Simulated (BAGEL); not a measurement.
# CH5BOS (SMILES CB(O)S) at HF/STO-3G (density fitting with qzvpp-jkfit)

Aim: the vertical ionisation energy of CH5BOS at HF/STO-3G (density fitting with qzvpp-jkfit), from 2 runs. 

The calculation is run with BAGEL 1.2.2.

2 further runs of the same task are left out: 2 set aside as unsound or not needed. Runs told in other sessions of the task aren't counted.

## 1. Starting point

CH5BOS has 9 atoms, charge 0, and is taken as a singlet. SMILES: `CB(O)S`. The coordinates come from a PBE0-D4/def2-TZVP relaxation. This is one conformer, not always the lowest.

Bond lengths: C1–B2 1.565 Å, B2–O3 1.359 Å, B2–S4 1.829 Å, C1–H5 1.094 Å, C1–H6 1.094 Å, C1–H7 1.091 Å, O3–H8 0.961 Å, S4–H9 1.341 Å. Some angles: C1–B2–O3 119.2°, C1–B2–S4 122.6°, O3–B2–S4 118.2°, B2–C1–H5 110.8°, B2–C1–H6 111.3°, B2–C1–H7 111.4°, B2–O3–H8 115.1°, B2–S4–H9 96.8°, H5–C1–H6 106.5°, H5–C1–H7 108.2°.

## 2. The energy at HF/STO-3G (density fitting with qzvpp-jkfit)

job.json reads:

```json
{ "bagel" : [

{
  "title" : "molecule",
  "basis" : "sto-3g",
  "df_basis" : "qzvpp-jkfit",
  "angstrom" : true,
  "geometry" : [
    { "atom" : "C", "xyz" : [       0.224800,       0.856400,      -0.670900 ] },
    { "atom" : "B", "xyz" : [       0.093000,      -0.475100,       0.140200 ] },
    { "atom" : "O", "xyz" : [       0.880000,      -1.532500,      -0.190400 ] },
    { "atom" : "S", "xyz" : [      -1.087500,      -0.675400,       1.523100 ] },
    { "atom" : "H", "xyz" : [      -0.716500,       1.100800,      -1.172700 ] },
    { "atom" : "H", "xyz" : [       0.454400,       1.700400,      -0.014200 ] },
    { "atom" : "H", "xyz" : [       1.007400,       0.785600,      -1.428400 ] },
    { "atom" : "H", "xyz" : [       0.748400,      -2.320800,       0.342500 ] },
    { "atom" : "H", "xyz" : [      -1.604000,       0.560600,       1.470800 ] }
  ]
},

{ "title" : "hf" },

{ "title" : "print", "file" : "orbitals.molden", "orbitals" : true }

]}
```

Command:

```bash
$ BAGEL_NUM_THREADS=1 BAGEL job.json > job.out
```

The program printed:

```text
* using 1 threads per process

  ===============================================================
  ===============================================================

  *** Geometry ***

  { "atom" : "C", "xyz" : [      0.424810,      1.618361,     -1.267817 ] },
  { "atom" : "B", "xyz" : [      0.175745,     -0.897809,      0.264940 ] },
  { "atom" : "O", "xyz" : [      1.662959,     -2.896005,     -0.359804 ] },
  { "atom" : "S", "xyz" : [     -2.055077,     -1.276321,      2.878242 ] },
  { "atom" : "H", "xyz" : [     -1.353989,      2.080211,     -2.216082 ] },
  { "atom" : "H", "xyz" : [      0.858692,      3.213290,     -0.026834 ] },
  { "atom" : "H", "xyz" : [      1.903710,      1.484569,     -2.699285 ] },
  { "atom" : "H", "xyz" : [      1.414271,     -4.385676,      0.647231 ] },
  { "atom" : "H", "xyz" : [     -3.031121,      1.059380,      2.779409 ] },

  Number of auxiliary basis functions:      445

  Since a DF basis is specified, we compute 2- and 3-index integrals:
    o Being stored without compression. Storage requirement is 0.003 GB

  Number of basis functions:       29
  Number of electrons      :       40

    * METHOD: MOLECULE                             0.12

  *** RHF ***

  === Nuclear Repulsion ===
   146.0155986182

      * DIIS with orbital gradients will be used.

  === RHF iteration (sto-3g) ===
      0       -531.72471838          0.01543233           0.01
      1       -531.78976618          0.00501112           0.01
      2       -531.79574046          0.00098522           0.01
      3       -531.79612323          0.00012580           0.01
      4       -531.79613174          0.00003953           0.01
      5       -531.79613278          0.00001161           0.01
      6       -531.79613288          0.00000200           0.01
      7       -531.79613288          0.00000040           0.01
      8       -531.79613288          0.00000013           0.01
      9       -531.79613288          0.00000004           0.01
     10       -531.79613288          0.00000001           0.01
     11       -531.79613288          0.00000000           0.01
    * SCF iteration converged.

    * Permanent dipole moment:
           (    0.108749,     0.017168,    -0.122255) a.u.

    * METHOD: HF                                   0.23

    * METHOD: PRINT                                0.00

  ===============================================================
```

It took 0.5 s on 1 thread of Arm Neoverse V2, shared host.

## 3. The doublet cation

input.json reads:

```json
{ "bagel" : [

{
  "title" : "molecule",
  "basis" : "sto-3g",
  "df_basis" : "qzvpp-jkfit",
  "angstrom" : true,
  "geometry" : [
    { "atom" : "C", "xyz" : [       0.224800,       0.856400,      -0.670900 ] },
    { "atom" : "B", "xyz" : [       0.093000,      -0.475100,       0.140200 ] },
    { "atom" : "O", "xyz" : [       0.880000,      -1.532500,      -0.190400 ] },
    { "atom" : "S", "xyz" : [      -1.087500,      -0.675400,       1.523100 ] },
    { "atom" : "H", "xyz" : [      -0.716500,       1.100800,      -1.172700 ] },
    { "atom" : "H", "xyz" : [       0.454400,       1.700400,      -0.014200 ] },
    { "atom" : "H", "xyz" : [       1.007400,       0.785600,      -1.428400 ] },
    { "atom" : "H", "xyz" : [       0.748400,      -2.320800,       0.342500 ] },
    { "atom" : "H", "xyz" : [      -1.604000,       0.560600,       1.470800 ] }
  ]
},

{ "title" : "uhf", "charge" : 1, "nopen" : 1 },

{ "title" : "print", "file" : "orbitals.molden", "orbitals" : true }

]}
```

Command:

```bash
$ BAGEL_NUM_THREADS=1 BAGEL input.json > input.out
```

The program printed:

```text
* using 1 threads per process

  ===============================================================
  ===============================================================

  *** Geometry ***

  { "atom" : "C", "xyz" : [      0.424810,      1.618361,     -1.267817 ] },
  { "atom" : "B", "xyz" : [      0.175745,     -0.897809,      0.264940 ] },
  { "atom" : "O", "xyz" : [      1.662959,     -2.896005,     -0.359804 ] },
  { "atom" : "S", "xyz" : [     -2.055077,     -1.276321,      2.878242 ] },
  { "atom" : "H", "xyz" : [     -1.353989,      2.080211,     -2.216082 ] },
  { "atom" : "H", "xyz" : [      0.858692,      3.213290,     -0.026834 ] },
  { "atom" : "H", "xyz" : [      1.903710,      1.484569,     -2.699285 ] },
  { "atom" : "H", "xyz" : [      1.414271,     -4.385676,      0.647231 ] },
  { "atom" : "H", "xyz" : [     -3.031121,      1.059380,      2.779409 ] },

  Number of auxiliary basis functions:      445

  Since a DF basis is specified, we compute 2- and 3-index integrals:
    o Being stored without compression. Storage requirement is 0.003 GB

  Number of basis functions:       29
  Number of electrons      :       40

    * METHOD: MOLECULE                             0.12

  *** Open-shell HF ***

  === Nuclear Repulsion ===
   146.0155986182

      * DIIS with orbital gradients will be used.

  === UHF iteration (sto-3g) ===
      0       -531.48246946          0.03213074           0.03
      1       -531.54892088          0.01466551           0.02
      2       -531.55953216          0.00633048           0.02
      3       -531.56181973          0.00065133           0.03
      4       -531.56200975          0.00005386           0.03
      5       -531.56204444          0.00002700           0.02
      6       -531.56205655          0.00002996           0.03
      7       -531.56205848          0.00002927           0.03
      8       -531.56207996          0.00001581           0.02
      9       -531.56208043          0.00000658           0.02
     10       -531.56208086          0.00000334           0.02
     11       -531.56208221          0.00000186           0.02
     12       -531.56208221          0.00000046           0.03
     13       -531.56208222          0.00000015           0.03
     14       -531.56208223          0.00000007           0.02
     15       -531.56208223          0.00000004           0.03
     16       -531.56208223          0.00000001           0.03
    * SCF iteration converged.

    * S^2 (UHF) is 0.7630

    * Permanent dipole moment:
           (    1.078527,     0.092558,    -1.214648) a.u.

    * METHOD: UHF                                  0.50

    * METHOD: PRINT                                0.00

  ===============================================================
```

It took 0.77 s on 1 thread of Arm Neoverse V2, shared host.

## 4. What came out

Level: HF/STO-3G (density fitting with qzvpp-jkfit).

| quantity | value |
| --- | --- |
| singlet CH5BOS: total energy | -531.79613 Eh |
| singlet CH5BOS: dipole moment | 0.42 D |
| singlet CH5BOS: HOMO energy | -7.46 eV |
| singlet CH5BOS: LUMO energy | 8.69 eV |
| singlet CH5BOS: HOMO–LUMO gap | 16.15 eV |
| doublet cation: total energy | -531.56208 Eh |
| doublet cation: ⟨S²⟩ | 0.763 |
| vertical ionisation energy (to the doublet cation) | 6.369 eV |

In words: The vertical ionisation energy comes to 6.37 eV (614 kJ/mol). −ε(HOMO) before ionisation, 7.46 eV, is 1.09 eV above this ionisation energy. In a minimal basis such a difference can be off by several eV, whatever the method.
